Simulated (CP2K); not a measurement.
**GFN2-xTB run of SnHOF (SMILES [OH][Sn][F])**

What is the vertical electron affinity of SnHOF at GFN2-xTB? 

The results are computed with CP2K 2026.2.

1 further run of the same task is left out (it didn't finish).

## 1. The molecule

The species is SnHOF (4 atoms), meant as a singlet with charge 0. As SMILES, `[OH][Sn][F]`. The shape comes from GFN2-xTB, which is rough for such elements, and wasn't checked as a minimum.

Bond lengths: O1–Sn2 2.020 Å, Sn2–F3 2.083 Å, O1–H4 0.956 Å. Angles: O1–Sn2–F3 97.9°, Sn2–O1–H4 130.1°.

## 2. Energy and forces at GFN2-xTB

Contents of gas.inp:

```
&GLOBAL
 PROJECT_NAME gas
 RUN_TYPE ENERGY_FORCE
 PRINT_LEVEL MEDIUM
&END GLOBAL

&FORCE_EVAL
 METHOD QUICKSTEP
 &DFT
  ! Quickstep
  &QS
   METHOD XTB
   EPS_DEFAULT 1.0E-10
   &XTB
    GFN_TYPE TBLITE
    &TBLITE
     METHOD GFN2
    &END TBLITE
    CHECK_ATOMIC_CHARGES F
   &END XTB
  &END QS
  ! isolated system
  &POISSON
   PERIODIC NONE
   POISSON_SOLVER ANALYTIC
  &END POISSON
  ! SCF settings
  &SCF
   SCF_GUESS ATOMIC
   EPS_SCF 1.0E-06
   MAX_SCF 150
   ADDED_MOS 8
   &DIAGONALIZATION
    ALGORITHM STANDARD
   &END DIAGONALIZATION
   &MIXING
    METHOD DIRECT_P_MIXING
    ALPHA 0.4
   &END MIXING
  &END SCF
  ! extra output
  &PRINT
   &MOMENTS
    PERIODIC F
    REFERENCE COM
    MAX_MOMENT 1
   &END MOMENTS
   &MO ON
    ENERGIES T
    OCCUPATION_NUMBERS T
    NDIGITS 6
    &EACH
     QS_SCF 0
    &END EACH
    ADD_LAST NUMERIC
   &END MO
   &HIRSHFELD OFF
   &END HIRSHFELD
  &END PRINT
 &END DFT
 &SUBSYS
  &CELL
   ABC 14.7 14.4 13.5
   PERIODIC NONE
  &END CELL
  &COORD
   UNIT bohr
   O     -1.8495883     0.6209073    -1.0039737
   Sn    -0.1665416    -2.3326023     0.7322878
   F      3.2524076    -0.5798625     1.5893353
   H     -1.2362966     2.2915575    -1.3176304
  &END COORD
  &TOPOLOGY
   &CENTER_COORDINATES
   &END CENTER_COORDINATES
  &END TOPOLOGY
 &END SUBSYS
 ! extra output
 &PRINT
  &FORCES ON
  &END FORCES
 &END PRINT
&END FORCE_EVAL
```

The run is started by

```sh
$ OMP_NUM_THREADS=1 cp2k.psmp -i gas.inp > gas.out 2>&1
```

Standard output:

```text
CP2K| version string:                                       CP2K version 2026.2
[...]
 GLOBAL| Method name                                                        CP2K
[...]
 GLOBAL| Run type                                                   ENERGY_FORCE
[...]
                             - Atoms:                                          4
[...]
                             - Spherical basis functions:                     18
[...]
 Number of electrons:                                                         18
[...]
  *** SCF run converged in    60 steps ***
[...]
  Fermi energy:                                                -0.28506573835709
[...]
 TB_DIPOLE| Moment [Debye]         -1.83478165      -1.95006103      -0.11251676
 TB_DIPOLE| Derivative [a.u.]       0.00000000       0.00000000       0.00000000
[...]
 ENERGY| Total FORCE_EVAL ( QS ) energy [hartree]            -11.515548536884628
 FORCES| Atomic forces [hartree/bohr]
 FORCES|   Atom     x               y               z               |f|
 FORCES|      1  1.84998981E-05  4.63808851E-05 -9.88926910E-06   5.09041292E-05
 FORCES|      2  4.81532725E-05  4.98725859E-05  4.34329339E-06   6.94613322E-05
 FORCES|      3 -4.59944524E-05 -3.26181960E-05 -8.88949093E-06   5.70829170E-05
 FORCES|      4 -2.06587181E-05 -6.36352750E-05  1.44354666E-05   6.84442368E-05
 FORCES| Sum    -2.28698896E-18  2.94902991E-17  1.05150670E-17
 FORCES| Total atomic force                                       3.13922712E-17
[...]
```

It took 1.1 s on 1 thread of Intel Xeon Platinum 8375C at 2.90GHz (Ice Lake), shared host; peak memory 0.19 GiB.

## 3. The doublet anion, same level

Contents of mol.inp:

```
&GLOBAL
 PROJECT mol
 RUN_TYPE ENERGY_FORCE
 PRINT_LEVEL MEDIUM
&END GLOBAL

&FORCE_EVAL
 METHOD Quickstep
 &DFT
  CHARGE -1
  MULTIPLICITY 2
  UKS T
  &QS
   METHOD XTB
   EPS_DEFAULT 1.0E-10
   &XTB
    GFN_TYPE TBLITE
    &TBLITE
     METHOD GFN2
    &END TBLITE
    CHECK_ATOMIC_CHARGES F
   &END XTB
  &END QS
  &POISSON
   PERIODIC NONE
   POISSON_SOLVER ANALYTIC
  &END POISSON
  &SCF
   SCF_GUESS ATOMIC
   EPS_SCF 1.0E-06
   MAX_SCF 150
   ADDED_MOS 8
   &DIAGONALIZATION
    ALGORITHM STANDARD
   &END DIAGONALIZATION
   &MIXING
    METHOD DIRECT_P_MIXING
    ALPHA 0.4
   &END MIXING
  &END SCF
  &PRINT
   &MOMENTS
    PERIODIC F
    REFERENCE COM
    MAX_MOMENT 1
   &END MOMENTS
   &MO ON
    ENERGIES T
    OCCUPATION_NUMBERS T
    NDIGITS 6
    &EACH
     QS_SCF 0
    &END EACH
    ADD_LAST NUMERIC
   &END MO
   &HIRSHFELD OFF
   &END HIRSHFELD
  &END PRINT
 &END DFT
 &SUBSYS
  &CELL
   ABC [angstrom] 14.7 14.4 13.5
   PERIODIC NONE
  &END CELL
  &COORD
   UNIT bohr
   O     -1.8495883     0.6209073    -1.0039737
   Sn    -0.1665416    -2.3326023     0.7322878
   F      3.2524076    -0.5798625     1.5893353
   H     -1.2362966     2.2915575    -1.3176304
  &END COORD
  &TOPOLOGY
   &CENTER_COORDINATES
   &END CENTER_COORDINATES
  &END TOPOLOGY
 &END SUBSYS
 &PRINT
  &FORCES ON
  &END FORCES
 &END PRINT
&END FORCE_EVAL
```

The run is started by

```sh
$ OMP_NUM_THREADS=1 cp2k.psmp -i mol.inp -o mol.out
```

Standard output:

```text
CP2K| version string:                                       CP2K version 2026.2
[...]
 GLOBAL| Method name                                                        CP2K
[...]
 GLOBAL| Run type                                                   ENERGY_FORCE
[...]
                             - Atoms:                                          4
[...]
                             - Spherical basis functions:                     18
[...]
 Number of electrons:                                                         10
[...]
  *** SCF run converged in    16 steps ***
[...]
  Fermi energy:                                                 0.00375959822509
[...]
 TB_DIPOLE| Moment [Debye]         -1.79720192      -4.04212554       0.62415171
 TB_DIPOLE| Derivative [a.u.]       0.00000000       0.00000000       0.00000000
[...]
 ENERGY| Total FORCE_EVAL ( QS ) energy [hartree]            -11.647427758798981
 FORCES| Atomic forces [hartree/bohr]
 FORCES|   Atom     x               y               z               |f|
 FORCES|      1 -1.93926931E-02  3.32625447E-02 -1.97408602E-02   4.32686375E-02
 FORCES|      2 -5.29731577E-03 -3.82970902E-02  1.09259823E-02   4.01759351E-02
 FORCES|      3  2.31615575E-02  1.15301983E-02  5.92445004E-03   2.65424627E-02
 FORCES|      4  1.52845135E-03 -6.49565287E-03  2.89042790E-03   7.27215533E-03
 FORCES| Sum     5.20417043E-18  8.67361738E-19 -1.17093835E-17
 FORCES| Total atomic force                                       1.28431058E-17
[...]
```

Wall time 1 s (1 thread of Intel Xeon Platinum 8375C at 2.90GHz (Ice Lake), shared host); peak memory 0.19 GiB.

## 4. What came out

At GFN2-xTB:

| quantity | value |
| --- | --- |
| singlet SnHOF: total energy | -11.51555 Eh |
| singlet SnHOF: dipole moment (from atomic charges alone) | 2.68 D |
| singlet SnHOF: HOMO energy | -11.72 eV |
| singlet SnHOF: LUMO energy | -6.86 eV |
| singlet SnHOF: HOMO–LUMO gap | 4.86 eV |
| singlet SnHOF: largest force on an atom | 0.004 eV/Å |
| doublet anion: total energy | -11.64743 Eh |
| doublet anion: HOMO energy (highest over α and β) | -0.19 eV |
| doublet anion: LUMO energy (lowest over α and β) | 0.40 eV |
| doublet anion: largest force on an atom | 2.225 eV/Å |
| vertical electron affinity (to the doublet anion) | 3.589 eV |

What this shows: At fixed nuclei the extra electron is bound by 3.59 eV (83 kcal/mol). A minimal valence basis can't be trusted even for the sign of an electron affinity. xTB total energies overstate such differences by several eV unless an empirical shift is taken off; none is applied here. The dipole (singlet SnHOF) comes from point charges on the atoms alone, without atomic dipoles, so it is partial.
